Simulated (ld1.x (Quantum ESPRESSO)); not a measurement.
# A PAW potential for cadmium, from input to tests

Aim: build the potential from the settings below, then test how well it stands in for the atom: other configurations, scattering, ghost states and the plane-wave cutoff that it needs.

Program: ld1.x (Quantum ESPRESSO) 7.5. Reference atom: PBE, scalar-relativistic, spherical and spin-unpolarised. All values are calculated.

## 1. The design

Typed settings, in words:

| Item | Value |
| --- | --- |
| element | cadmium (Cd, Z = 48) |
| type | PAW |
| frozen core | [Ar] 3d10 |
| valence charge | 20 |
| reference configuration | 4s2 4p6 4d10 5s1 5p0 (charge +1) |
| partial waves | 4s (bound): rcut 1.15, rcutus 1.55 bohr; 5s (bound): rcut 1.15, rcutus 1.55 bohr; 4p (bound): rcut 1.60, rcutus 1.95 bohr; 5p (bound, empty): rcut 1.60, rcutus 1.95 bohr; 4d (bound): rcut 1.35, rcutus 1.55 bohr; 4d channel at 2.2 Ry: rcut 1.35, rcutus 1.55 bohr |
| local potential | all-electron potential smoothed inside 1.55 bohr (lloc = -1) |
| core correction | not asked for |
| augmentation charge | GAUSS, radius 0.95 bohr |

The outer shells as boxes (Hund's rule for the drawing; the calculation is spin-unpolarised):

```
[Ar] core
3d [↑↓][↑↓][↑↓][↑↓][↑↓]
4s [↑↓]
4p [↑↓][↑↓][↑↓]
4d [↑↓][↑↓][↑↓][↑↓][↑↓]
5s [↑ ]
5p [  ][  ][  ]
```

An earlier all-electron run gives the scale for the radii.

All-electron outer shells of the reference configuration (PBE, scalar-relativistic, ld1.x):

| shell | level (eV) | outermost node (bohr) | outermost maximum (bohr) |
| --- | --- | --- | --- |
| 3p | -610.05 | 0.14 | 0.32 |
| 3d | -402.41 | – | 0.27 |
| 4s | -114.75 | 0.43 | 0.79 |
| 4p | -75.82 | 0.43 | 0.84 |
| 4d | -20.51 | 0.42 | 0.98 |
| 5s | -13.06 | 1.06 | 2.23 |
| 5p | -7.37 | 1.19 | 2.83 |

## 2. Generating the potential

Cd.in reads:

```
 &input
   title='Cd', zed=48., rel=1, dft='PBE', iswitch=3,
   config='[Kr] 4d10 5s1 5p0',
   nld=3, rlderiv=2.15, eminld=-10.0, emaxld=5.0, deld=0.04
 /
 &inputp
   pseudotype=3, lpaw=.true., tm=.true., lloc=-1, rcloc=1.55,
   nlcc=.false.,
   which_augfun='GAUSS', rmatch_augfun=0.95,
   file_pseudopw='Cd.UPF', file_wfcaegen='ae.wfc', file_wfcncgen='nc.wfc', file_beta='beta', file_chi='chi', file_wfcusgen='us.wfc'
 /
6
4S  1  0   2.00   0.00  1.15  1.55  0.0
5S  2  0   1.00   0.00  1.15  1.55  0.0
4P  2  1   6.00   0.00  1.60  1.95  0.0
5P  3  1   0.00   0.00  1.60  1.95  0.0
4D  3  2  10.00   0.00  1.35  1.55  0.0
4D  3  2   0.00   2.20  1.35  1.55  0.0
 &test
   configts(1)='4s2 4p6 4d10 5s1 5p0'
 /
```

The run is started by

```sh
$ ld1.x < Cd.in > Cd.out
```

What the program wrote to Cd.out (without the banner and most projector matrices):

```text
     Program LD1 v.7.5
     --------------------------- All-electron run ----------------------------

     Cd
     scalar relativistic calculation

     atomic number is 48.00
     dft =PBE   lsd =0 sic =0 latt =0  beta=0.20 tr2=1.0E-14
     Exchange-correlation= PBE
                           (   1   4   3   4   0   0   0)
     mesh =1239 r(mesh) =  99.86297 a.u. xmin = -7.00 dx = 0.01250
     1 Ry =  13.60569312 eV, c = 137.03599908

     n l     nl                  e(Ry)          e(Ha)          e(eV)
     1 0     1S 1( 2.00)     -1950.2585      -975.1292    -26534.6180
     2 0     2S 1( 2.00)      -290.0848      -145.0424     -3946.8042
     2 1     2P 1( 6.00)      -260.3516      -130.1758     -3542.2635
     3 0     3S 1( 2.00)       -54.5908       -27.2954      -742.7459
     3 1     3P 1( 6.00)       -44.8376       -22.4188      -610.0466
     4 0     4S 1( 2.00)        -8.4343        -4.2171      -114.7540
     4 1     4P 1( 6.00)        -5.5727        -2.7863       -75.8198
     3 2     3D 1(10.00)       -29.5763       -14.7882      -402.4063
     4 2     4D 1(10.00)        -1.5075        -0.7537       -20.5100
     5 0     5S 1( 1.00)        -0.9597        -0.4799       -13.0579
     5 1     5P 1( 0.00)        -0.5420        -0.2710        -7.3746

     final scf error:  2.3E-15 reached in  28 iterations

     Etot =  -11188.632128 Ry,   -5594.316064 Ha, -152229.095197 eV

     Ekin =   11642.799731 Ry,    5821.399866 Ha,  158408.360233 eV
     Encl =  -27022.639846 Ry,  -13511.319923 Ha, -367661.745121 eV
     Eh   =    4499.395803 Ry,    2249.697901 Ha,   61217.398530 eV
     Exc  =    -308.187815 Ry,    -154.093908 Ha,   -4193.108839 eV

     normalization and overlap integrals

     s(1S/1S) =  1.000000  <r> =   0.0304  <r2> =    0.0012  r(max) =   0.0196
     s(2S/2S) =  1.000000  <r> =   0.1317  <r2> =    0.0204  r(max) =   0.1112
     s(2P/2P) =  1.000000  <r> =   0.1149  <r2> =    0.0161  r(max) =   0.0888
     s(3S/3S) =  1.000000  <r> =   0.3583  <r2> =    0.1468  r(max) =   0.3259
     s(3P/3P) =  1.000000  <r> =   0.3571  <r2> =    0.1480  r(max) =   0.3178
     s(4S/4S) =  1.000000  <r> =   0.8794  <r2> =    0.8761  r(max) =   0.7916
     s(4P/4P) =  1.000000  <r> =   0.9603  <r2> =    1.0567  r(max) =   0.8427
     s(3D/3D) =  1.000000  <r> =   0.3347  <r2> =    0.1333  r(max) =   0.2668
     s(4D/4D) =  1.000000  <r> =   1.2720  <r2> =    1.9586  r(max) =   0.9790
     s(5S/5S) =  1.000000  <r> =   2.6503  <r2> =    8.0032  r(max) =   2.2340
     s(5P/5P) =  1.000000  <r> =   3.4559  <r2> =   13.7146  r(max) =   2.8329

     ------------------------ End of All-electron run ------------------------

     --------------------- Generating PAW atomic setup --------------------

      Generating local potential from pseudized AE potential:
      Matching radius rcloc =   1.5500

      Local pseudo, rcloc= 1.535 Estimated cut-off energy=    10.43 Ry

      Computing core charge for PAW:

       r > 0.57 : true rho core
       r < 0.57 : rho core = a sin(br)/r    a=  48.86  b=   4.73

      Integrated core pseudo-charge :   7.51
      Wfc-us  4S rcutus= 1.535  Estimated cut-off energy=    23.86 Ry
      Wfc-us  5S rcutus= 1.535  Estimated cut-off energy=    48.55 Ry
      Wfc-us  4P rcutus= 1.972  Estimated cut-off energy=    22.96 Ry
      Wfc-us  5P rcutus= 1.972  Estimated cut-off energy=    17.60 Ry
      Wfc-us  4D rcutus= 1.535  Estimated cut-off energy=    49.36 Ry
      Wfc-us  4D rcutus= 1.535  Estimated cut-off energy=    83.82 Ry

     Required augmentation: GAUSS   radius:    0.950000
     Message from routine us2paw:
     GAUSS augmentation functions are ususally harder than BESSEL; use BESSEL instead unless you have discontinuity in local potential

     Estimated PAW energy = -605.428333 Ryd

     The PAW screened D coefficients
     5.49764     4.89673     0.00000     0.00000     0.00000     0.00000
     4.89673     2.53535     0.00000     0.00000     0.00000     0.00000
     0.00000     0.00000    -3.87167    -0.63594     0.00000     0.00000
     0.00000     0.00000    -0.63594     0.11538     0.00000     0.00000
     0.00000     0.00000     0.00000     0.00000    -1.31624    -0.85797
     0.00000     0.00000     0.00000     0.00000    -0.85797    -1.59837

     The PAW descreened D coefficients (US)
     0.84436    -1.82519     0.00000     0.00000     0.00000     0.00000
    -1.82519    -2.19229     0.00000     0.00000     0.00000     0.00000
     0.00000     0.00000    12.70413     3.64208     0.00000     0.00000
     0.00000     0.00000     3.64208     0.54498     0.00000     0.00000
     0.00000     0.00000     0.00000     0.00000     2.90045    -0.04755
     0.00000     0.00000     0.00000     0.00000    -0.04755    -3.29643

     ------------------- End of pseudopotential generation -------------------

     [... the all-electron block is printed once more ...]


     Computing logarithmic derivative in   2.13842
     Computing logarithmic derivative in   2.13842
     Computing the partial wave expansion
     R is outside the sphere for l=    0 j= 0.00
     R is outside the sphere for l=    0 j= 0.00
     R is outside the sphere for l=    1 j= 0.00
     R is outside the sphere for l=    1 j= 0.00
     R is outside the sphere for l=    2 j= 0.00
     R is outside the sphere for l=    2 j= 0.00

     ---------------------- Testing the pseudopotential ----------------------

     Cd
     scalar relativistic calculation

     atomic number is 48.00   valence charge is 20.00
     dft = SLA  PW   PBX  PBC   lsd =0 sic =0 latt =0  beta=0.20 tr2=1.0E-14
     mesh =1239 r(mesh) =  99.86297 xmin = -7.00 dx = 0.01250

     n l     nl             e AE (Ry)        e PS (Ry)    De AE-PS (Ry)
     1 0     4S   1( 2.00)       -8.43427       -8.43423       -0.00004
     2 1     4P   1( 6.00)       -5.57265       -5.57261       -0.00004
     3 2     4D   1(10.00)       -1.50745       -1.50744       -0.00002
     2 0     5S   1( 1.00)       -0.95974       -0.95973       -0.00001
     3 1     5P   1( 0.00)       -0.54202       -0.54201       -0.00001

     eps = 4.7E-16  iter =  6

     Etot =  -11188.632128 Ry,   -5594.316064 Ha, -152229.095197 eV
     Etotps =  -605.428369 Ry,    -302.714184 Ha,   -8237.272593 eV

     Ekin =     443.871526 Ry,     221.935763 Ha,    6039.179764 eV
     Encl =   -1019.766277 Ry,    -509.883139 Ha,  -13874.627023 eV
     Ehrt =     278.654327 Ry,     139.327163 Ha,    3791.285256 eV
     Ecxc =    -308.187944 Ry,    -154.093972 Ha,   -4193.110589 eV

     ---------------------- End of pseudopotential test ----------------------
```

It took 2.7 s on 1 thread of Neoverse-N1, shared host. This counts the later configuration tests of the new file too.

Partial waves on a coarse radial grid (AE all-electron, PS pseudo):

| r (bohr) | 4d AE | 4d PS | 5s AE | 5s PS |
| --- | --- | --- | --- | --- |
| 0.098 | -0.2353 | 0.0030 | 0.1320 | 0.2505 |
| 0.195 | -0.4782 | 0.0225 | -0.1232 | 0.4707 |
| 0.292 | -0.3830 | 0.0712 | -0.1974 | 0.6401 |
| 0.390 | -0.0878 | 0.1558 | -0.0465 | 0.7437 |
| 0.488 | 0.2437 | 0.2734 | 0.1468 | 0.7731 |
| 0.585 | 0.5240 | 0.4120 | 0.2774 | 0.7328 |
| 0.682 | 0.7296 | 0.5571 | 0.3230 | 0.6352 |
| 0.780 | 0.8616 | 0.6925 | 0.2944 | 0.4957 |
| 0.878 | 0.9297 | 0.8006 | 0.2144 | 0.3345 |
| 0.975 | 0.9501 | 0.8703 | 0.1069 | 0.1710 |
| 1.072 | 0.9379 | 0.8996 | -0.0115 | 0.0167 |
| 1.170 | 0.9040 | 0.8918 | -0.1306 | -0.1221 |
| 1.268 | 0.8570 | 0.8559 | -0.2420 | -0.2412 |
| 1.365 | 0.8035 | 0.8044 | -0.3407 | -0.3413 |
| 1.463 | 0.7466 | 0.7467 | -0.4270 | -0.4271 |
| 1.560 | 0.6898 | 0.6898 | -0.4989 | -0.4989 |
| 1.658 | 0.6339 | 0.6339 | -0.5582 | -0.5582 |
| 1.755 | 0.5810 | 0.5810 | -0.6046 | -0.6046 |
| 1.852 | 0.5310 | 0.5310 | -0.6401 | -0.6401 |
| 1.950 | 0.4838 | 0.4838 | -0.6657 | -0.6657 |
| 2.047 | 0.4404 | 0.4404 | -0.6825 | -0.6825 |
| 2.145 | 0.4000 | 0.4000 | -0.6916 | -0.6916 |
| 2.242 | 0.3632 | 0.3632 | -0.6941 | -0.6941 |
| 2.340 | 0.3292 | 0.3292 | -0.6911 | -0.6911 |
| 2.438 | 0.2980 | 0.2980 | -0.6833 | -0.6833 |
| 2.535 | 0.2699 | 0.2699 | -0.6717 | -0.6717 |

(Continued in part 2 of 2.)
